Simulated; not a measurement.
Working through a rigid scan of one bond length of GeH4O2, SMILES [OH][GeH2][OH]

Computed with the Python package of the program (0.2.0).

The cells in order, each with its output:

```python
from dataclasses import dataclass

import dft as az
import matplotlib.pyplot as plt
import numpy as np
```

```python
@dataclass(frozen=True)
class Settings:
    basis_set: str = "def2-SVP"
    level: str = "mp2"
```

```python
cfg = Settings()

molecule = (
    az.Crystal.molecule()
    .atom("O", [-1.2401, -0.7177, -0.4982])
    .atom("Ge", [0.0439, 0.2674, 0.214])
    .atom("O", [1.4156, -0.8027, 0.4893])
    .atom("H", [-1.9407, -0.0021, -0.6456])
    .atom("H", [0.4623, 1.4025, -0.7695])
    .atom("H", [-0.4212, 0.8953, 1.5596])
    .atom("H", [1.7414, -1.1108, -0.3953])
)
```

```python
symbols = [site.symbol for site in molecule.cartesian_sites]
start = np.array([site.position_ang for site in molecule.cartesian_sites])
axis = (start[6] - start[2]) / np.linalg.norm(start[6] - start[2])
moving = [6]
lengths, energies = [0.873, 0.912, 0.952, 0.992, 1.031, 1.071, 1.111, 1.17], []
for length in lengths:
    xyz = start.copy()
    xyz[moving] += (length - np.linalg.norm(start[6] - start[2])) * axis
    point = az.Crystal.molecule()
    for symbol, place in zip(symbols, xyz):
        point = point.atom(symbol, place.tolist())
    calculation = (
        point.calculation()
        .basis(gaussian=cfg.basis_set)
        .correlation(cfg.level)
    )
    summary = calculation.run(threads=1, pin="off").report
    energies.append(summary["free_energy_ev"])
    print(f"r = {length:6.3f} A  E = {energies[-1]:.5f} eV  <S^2> = {abs(summary['mean_field']['state']['spin_squared']):.3f}")
```

    r =  0.873 A  E = -60617.96705 eV  <S^2> = 0.000
    r =  0.912 A  E = -60618.16632 eV  <S^2> = 0.000
    r =  0.952 A  E = -60618.24922 eV  <S^2> = 0.000
    r =  0.992 A  E = -60618.23803 eV  <S^2> = 0.000
    r =  1.031 A  E = -60618.15824 eV  <S^2> = 0.000
    r =  1.071 A  E = -60618.02320 eV  <S^2> = 0.000
    r =  1.111 A  E = -60617.84808 eV  <S^2> = 0.000
    r =  1.170 A  E = -60617.53915 eV  <S^2> = 0.000

```python
fit = np.polynomial.Polynomial.fit(lengths, np.array(energies) - min(energies), 4).convert()
roots = [r.real for r in fit.deriv().roots() if abs(r.imag) < 1e-9 and fit.deriv(2)(r.real) > 0]
r_e = min(roots, key=lambda r: abs(r - lengths[int(np.argmin(energies))]))
print(f"minimum of the fit at {r_e:.4f} A, force constant {fit.deriv(2)(r_e):.2f} eV/A^2")
plt.figure(figsize=(4.5, 3))
plt.plot(lengths, np.array(energies) - min(energies), "o-")
plt.xlabel("bond length (A)")
plt.ylabel("E - E(min) (eV)")
plt.tight_layout()
plt.savefig("scan.png", dpi=100)
```

    minimum of the fit at 0.9662 A, force constant 53.59 eV/A^2

Reading the output:
- Total energies depend on the basis set; only differences at equal settings carry meaning.
- The rest of the molecule is held rigid at a force-field or estimated start geometry, and the basis set is modest; single-reference methods fail as a bond breaks.
- The orbitals are restricted, so S² is zero by construction.
- S² is that of the Hartree-Fock reference.
- It ran for 9.1 s on 1 thread of Arm Neoverse V1 (shared host), peak memory 0.24 GiB.
